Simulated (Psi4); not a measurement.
# A workflow on BFH2Se (SMILES FB[SeH])

Aim: a geometry optimisation (singlet BFH2Se, TPSS/pcseg-1), then the energy (doublet BFH2Se+, UTPSS/pcseg-1), then a geometry optimisation (doublet BFH2Se+, UTPSS/pcseg-1), then the energy (singlet BFH2Se, TPSS/pcseg-1) of BFH2Se and its partners. 

The calculation is run with Psi4 1.11.

## 1. Starting point

BFH2Se: 5 atoms, total charge 0, spin state singlet. SMILES: `FB[SeH]`. The start is not the relaxed shape. The run starts from this shape.

Bond lengths: F1–B2 1.363 Å, B2–Se3 1.906 Å, B2–H4 1.170 Å, Se3–H5 1.427 Å. Angles: F1–B2–Se3 114.7°, F1–B2–H4 118.7°, Se3–B2–H4 126.5°, B2–Se3–H5 91.5°.

## 2. A geometry optimisation at TPSS/pcseg-1 (density fitting) (run 1)

Contents of input.in:

```
memory 1.6 GB

molecule mol {
  0 1
  F     -0.227833    -1.645274     0.782864
  B     -0.294478    -0.498776     0.048238
  Se     1.104440     0.750173     0.390795
  H     -1.165626    -0.374455    -0.722356
  H      0.563028     1.673088    -0.553621
  symmetry c1
}

set basis pcseg-1

energy_value, wavefunction = opt('tpss', return_wfn=True)
```

Command:

```sh
$ psi4 -n 1 input.in input.out
```

input.out:

```text
Psi4 1.11 release

gradient() will perform analytic gradient computation.

   => Loading Basis Set <=

    Name: PCSEG-1
    Role: ORBITAL
    Keyword: BASIS

         ---------------------------------------------------------
                                   SCF
                              RKS Reference
                        1 Threads,   1525 MiB Core
         ---------------------------------------------------------

  ==> Geometry <==

    Molecular point group: c1
    Full point group: C1

    Geometry (in Angstrom), charge = 0, multiplicity = 1:

[... 151 lines left out ...]
   @DF-RKS iter   8: -2527.16402220849704   -3.17215e-06   2.45232e-06 DIIS
[... 339 lines left out ...]
   @DF-RKS iter   4: -2527.16649745464019   -2.69682e-05   1.75325e-05 DIIS
[... 239 lines left out ...]
   @DF-RKS iter   2: -2527.16613416825885    6.92537e-06   1.22442e-04 DIIS/ADIIS
[... 239 lines left out ...]
   @DF-RKS iter   0: -2527.16880776950529   -2.52717e+03   9.07755e-04
[... 219 lines left out ...]
    Weights Tolerance      =       1.00E-15
[... 170 lines left out ...]
	  Convergence Criteria     1.00e-06 *    3.00e-04 *             o    1.20e-03 *             o
[... 271 lines left out ...]
	  Convergence Criteria     1.00e-06 *    3.00e-04 *             o    1.20e-03 *             o
[... 4 lines left out ...]
Next Geometry in Ang
	Fragment 1 (Ang)

	    F  -0.9704909405  -1.9032380194   0.3631401683
	    B  -1.0072110130  -0.7633983130  -0.3397242636
	   Se   0.3952032042   0.5461674863  -0.0125548316
	    H  -1.8837898651  -0.5872890982  -1.1324400004
	    H  -0.1464894910   1.5015506841  -1.0028885517

    Final optimized geometry and variables:
    Molecular point group: c1
    Full point group: C1

    Geometry (in Angstrom), charge = 0, multiplicity = 1:

    F           -0.970212744054    -1.903034651117     0.363263492502
    B           -1.007455039981    -0.763525727190    -0.339911822235
    SE           0.395036028043     0.546058023413    -0.012604533794
    H           -1.884129524707    -0.587629812483    -1.132476692085
    H           -0.146016824792     1.501924907145    -1.002737923424

    Psi4 run time: 0:00:28.22

[set-up sections that repeat, and orbital energies of the middle runs, are left out above]
```

Standard output:

```text
Optimizer: Optimization complete!
```

Run time: 29 s. Hardware: 1 thread of Intel Xeon 6975P-C (Granite Rapids), shared host; peak memory 0.69 GiB.

Step by step:

```csv
step,energy from the first frame kept (eV),largest force (eV/Å)
0,0.0000,1.6021
1,-0.0674,0.5023
2,-0.0581,0.5351
3,-0.0741,0.0490
4,-0.0745,0.0343
5,-0.0745,0.0121
```

After the run. Bond lengths: F1–B2 1.340 Å, B2–Se3 1.947 Å, B2–H4 1.195 Å, Se3–H5 1.479 Å. Angles: F1–B2–Se3 117.6°, F1–B2–H4 119.6°, Se3–B2–H4 122.8°, B2–Se3–H5 93.4°.

## 3. The doublet cation: the energy at UTPSS/pcseg-1 (density fitting) (run 2)

Contents of calc.dat:

```
memory 1600 MB

molecule {
  1 2
  F     -0.48146820    -3.18242541     1.45203721
  B     -0.55184538    -1.02906548     0.12322904
  Se     2.09847850     1.44568962     0.74174963
  H     -2.20852103    -0.69667021    -1.37450175
  H      1.07603651     3.25201646    -1.12933057
  units au
  symmetry c1
}

set reference uks

e_tot, wfn = energy('tpss/pcseg-1', return_wfn=True)
```

Command:

```sh
$ psi4 -i calc.dat -o calc.out -n 1
```

calc.out:

```text
Psi4 1.11 release

   => Loading Basis Set <=

    Name: PCSEG-1
    Role: ORBITAL
    Keyword: BASIS

         ---------------------------------------------------------
                                   SCF
                              UKS Reference
                        1 Threads,   1525 MiB Core
         ---------------------------------------------------------

  ==> Geometry <==

    Molecular point group: c1
    Full point group: C1

    Geometry (in Bohr), charge = 1, multiplicity = 2:

[... 143 lines left out ...]
   @DF-UKS iter SAD: -2524.60194206185679   -2.52460e+03   0.00000e+00
[... 4 lines left out ...]
   @DF-UKS iter   5: -2526.78900980843264   -1.38147e-03   2.33648e-04 DIIS/ADIIS
[... 4 lines left out ...]
   @DF-UKS iter  10: -2526.78918559929252   -1.36042e-08   2.01547e-07 DIIS
[... 12 lines left out ...]
   @S   Expected:                5.000000000E-01
[... 51 lines left out ...]
    One-Electron Energy =               -3794.2149196575555834
[... 4 lines left out ...]
    Total Energy =                      -2526.7891855992925230
[... 10 lines left out ...]
Computation Completed

Properties will be evaluated at   0.000000,   0.000000,   0.000000 [a0]

Properties computed using the SCF density matrix

 Multipole Moments:

 ------------------------------------------------------------------------------------
     Multipole            Electronic (a.u.)      Nuclear  (a.u.)        Total (a.u.)
 ------------------------------------------------------------------------------------

 L = 1.  Multiply by 2.5417464519 to convert [e a0] to [Debye]
 Dipole X            :          4.2792740           -4.4750826           -0.1958086
 Dipole Y            :          3.5766268           -2.7678305            0.8087963
 Dipole Z            :          1.2461700           -1.8783049           -0.6321348
 Magnitude           :                                                    1.0450296

 ------------------------------------------------------------------------------------

	total time  =          7 seconds =       0.12 minutes

    Psi4 run time: 0:00:06.65
```

Wall time 7.5 s (1 thread of Intel Xeon 6975P-C (Granite Rapids), shared host); peak memory 0.65 GiB.

## 4. The doublet cation: a structure relaxation at UTPSS/pcseg-1 (density fitting) (run 3)

Contents of job.inp:

```
memory 1.6 GB

molecule {
  1 2
  F     -0.48146820    -3.18242541     1.45203721
  B     -0.55184538    -1.02906548     0.12322904
  Se     2.09847850     1.44568962     0.74174963
  H     -2.20852103    -0.69667021    -1.37450175
  H      1.07603651     3.25201646    -1.12933057
  units au
  symmetry c1
}

set {
  reference uks
}

E, wfn = optimize('tpss/pcseg-1', return_wfn=True)
print_variables()
```

Command:

```sh
$ psi4 -n 1 job.inp job.out
```

job.out:

```text
Psi4 1.11 release

gradient() will perform analytic gradient computation.

   => Loading Basis Set <=

    Name: PCSEG-1
    Role: ORBITAL
    Keyword: BASIS

         ---------------------------------------------------------
                                   SCF
                              UKS Reference
                        1 Threads,   1525 MiB Core
         ---------------------------------------------------------

  ==> Geometry <==

    Molecular point group: c1
    Full point group: C1

    Geometry (in Bohr), charge = 1, multiplicity = 2:

[... 170 lines left out ...]
   @S   Observed:                5.000000000E-01
[... 389 lines left out ...]
    Nuclear Repulsion Energy =            143.0908449747408895
[... 280 lines left out ...]
    DFT Exchange-Correlation Energy =    -102.0354487024558239
[... 303 lines left out ...]
 Dipole X            :          4.1173020           -4.5968740           -0.4795720
[... 316 lines left out ...]
    Weights Tolerance      =       1.00E-15
[... 315 lines left out ...]
	   Step    Total Energy     Delta E     Max Force     RMS Force      Max Disp      RMS Disp
[... 342 lines left out ...]
  "SCF TOTAL ENERGY"            =>   -2526.799358827445
[... 5 lines left out ...]
  Array Variable Map:
  ----------------------------------------------------------------------------
  "CURRENT DIPOLE"              =>      -0.492568228314 ... -0.681965265884 1 by 3
  "CURRENT GRADIENT"            =>      -0.000086058543 ... 0.000034991889 5 by 3
  "DFT TOTAL GRADIENT"          =>      -0.000086058543 ... 0.000034991889 5 by 3
  "SCF DIPOLE"                  =>      -0.492568228314 ... -0.681965265884 1 by 3
  "SCF TOTAL ENERGIES"          =>   -2526.799585117385 ... -2526.799358827445 1 by 9
  "SCF TOTAL GRADIENT"          =>      -0.000086058543 ... 0.000034991889 5 by 3

    Psi4 run time: 0:00:51.80

[set-up sections that repeat, and orbital energies of the middle runs, are left out above]
```

On the terminal:

```text
Optimizer: Optimization complete!
```

It took 53 s on 1 thread of Intel Xeon 6975P-C (Granite Rapids), shared host; peak memory 0.68 GiB.

The path in brief:

```csv
step,energy from the first frame kept (eV),largest force (eV/Å)
0,0.0000,3.7902
1,-0.2256,1.5325
2,-0.2720,0.3211
3,-0.2761,0.1095
4,-0.2739,0.2064
5,-0.2768,0.0362
6,-0.2768,0.0094
```

After the run. Bond lengths: F1–B2 1.292 Å, B2–Se3 2.149 Å, B2–H4 1.186 Å, Se3–H5 1.492 Å. Angles: F1–B2–Se3 111.0°, F1–B2–H4 129.6°, Se3–B2–H4 119.4°, B2–Se3–H5 94.8°.

## 5. A single-point energy at TPSS/pcseg-1 (density fitting) (run 4)

Contents of calc.in:

```
memory 1600 MB

molecule molecule1 {
  F
  B 1 1.29153
  Se 2 2.149088 1 111.04022
  H 2 1.186348 1 129.58896 3 -179.99053
  H 3 1.492137 2 94.75448 4 -0.00132
}

set globals {
  basis pcseg-1
  reference rks
}

energy("tpss")
```

Command:

```sh
$ psi4 calc.in calc.out -n 1
```

calc.out:

```text
Psi4 1.11 release

   => Loading Basis Set <=

    Name: PCSEG-1
    Role: ORBITAL
    Keyword: BASIS

         ---------------------------------------------------------
                                   SCF
                              RKS Reference
                        1 Threads,   1525 MiB Core
         ---------------------------------------------------------

  ==> Geometry <==

    Molecular point group: c1
    Full point group: C1

    Geometry (in Angstrom), charge = 0, multiplicity = 1:

[... 143 lines left out ...]
   @DF-RKS iter SAD: -2524.49667397848043   -2.52450e+03   0.00000e+00
[... 3 lines left out ...]
   @DF-RKS iter   4: -2527.15059966257013   -8.79470e-02   1.28117e-03 DIIS/ADIIS
[... 3 lines left out ...]
   @DF-RKS iter   8: -2527.15454905775960   -7.83542e-06   9.63004e-06 DIIS
[... 30 lines left out ...]
    Final Occupation by Irrep:
[... 11 lines left out ...]
    Two-Electron Energy =                1232.2227065504912389
[... 3 lines left out ...]
    Total Energy =                      -2527.1545493846510908
[... 1 line left out ...]
Computation Completed

Properties will be evaluated at   0.000000,   0.000000,   0.000000 [a0]

Properties computed using the SCF density matrix

 Multipole Moments:

 ------------------------------------------------------------------------------------
     Multipole            Electronic (a.u.)      Nuclear  (a.u.)        Total (a.u.)
 ------------------------------------------------------------------------------------

 L = 1.  Multiply by 2.5417464519 to convert [e a0] to [Debye]
 Dipole X            :          0.0003422           -0.0003472           -0.0000051
 Dipole Y            :         -5.2628370            5.7298332            0.4669961
 Dipole Z            :          0.9427612           -0.6522348            0.2905264
 Magnitude           :                                                    0.5499918

 ------------------------------------------------------------------------------------

	total time  =          5 seconds =       0.08 minutes

    Psi4 run time: 0:00:04.61
```

Wall time 5.7 s (1 thread of Intel Xeon 6975P-C (Granite Rapids), shared host); peak memory 0.65 GiB.

## 6. Summary of results

```
                                                               quantity           value
                           run 1, TPSS/pcseg-1: total energy at the end  -2527.16676 Eh
                                     run 1, TPSS/pcseg-1: dipole moment          1.37 D
                                       run 1, TPSS/pcseg-1: HOMO energy        -6.76 eV
                                       run 1, TPSS/pcseg-1: LUMO energy        -1.62 eV
                                     run 1, TPSS/pcseg-1: HOMO–LUMO gap         5.14 eV
                                    doublet cation, run 2: total energy  -2526.78919 Eh
              doublet cation, run 2: HOMO energy (highest over α and β)       -14.48 eV
               doublet cation, run 2: LUMO energy (lowest over α and β)       -13.74 eV
                                            doublet cation, run 2: ⟨S²⟩           0.753
                         doublet cation, run 3: total energy at the end  -2526.79936 Eh
              doublet cation, run 3: HOMO energy (highest over α and β)       -14.33 eV
               doublet cation, run 3: LUMO energy (lowest over α and β)       -13.10 eV
                                            doublet cation, run 3: ⟨S²⟩           0.753
                                      run 4, TPSS/pcseg-1: total energy  -2527.15455 Eh
                                     run 4, TPSS/pcseg-1: dipole moment          1.40 D
                                       run 4, TPSS/pcseg-1: HOMO energy        -6.20 eV
                                       run 4, TPSS/pcseg-1: LUMO energy        -1.86 eV
                                     run 4, TPSS/pcseg-1: HOMO–LUMO gap         4.33 eV
adiabatic ionisation energy (to the doublet cation, no zero-point term)        9.997 eV
```

In words: The adiabatic ionisation energy (to the doublet cation, no zero-point term) is 10.00 eV (231 kcal/mol). The optimisation (run 1, TPSS/pcseg-1) took 6 steps and changed the energy by -0.074 eV. The optimisation (doublet cation, run 3) took 7 steps and changed the energy by -0.277 eV.
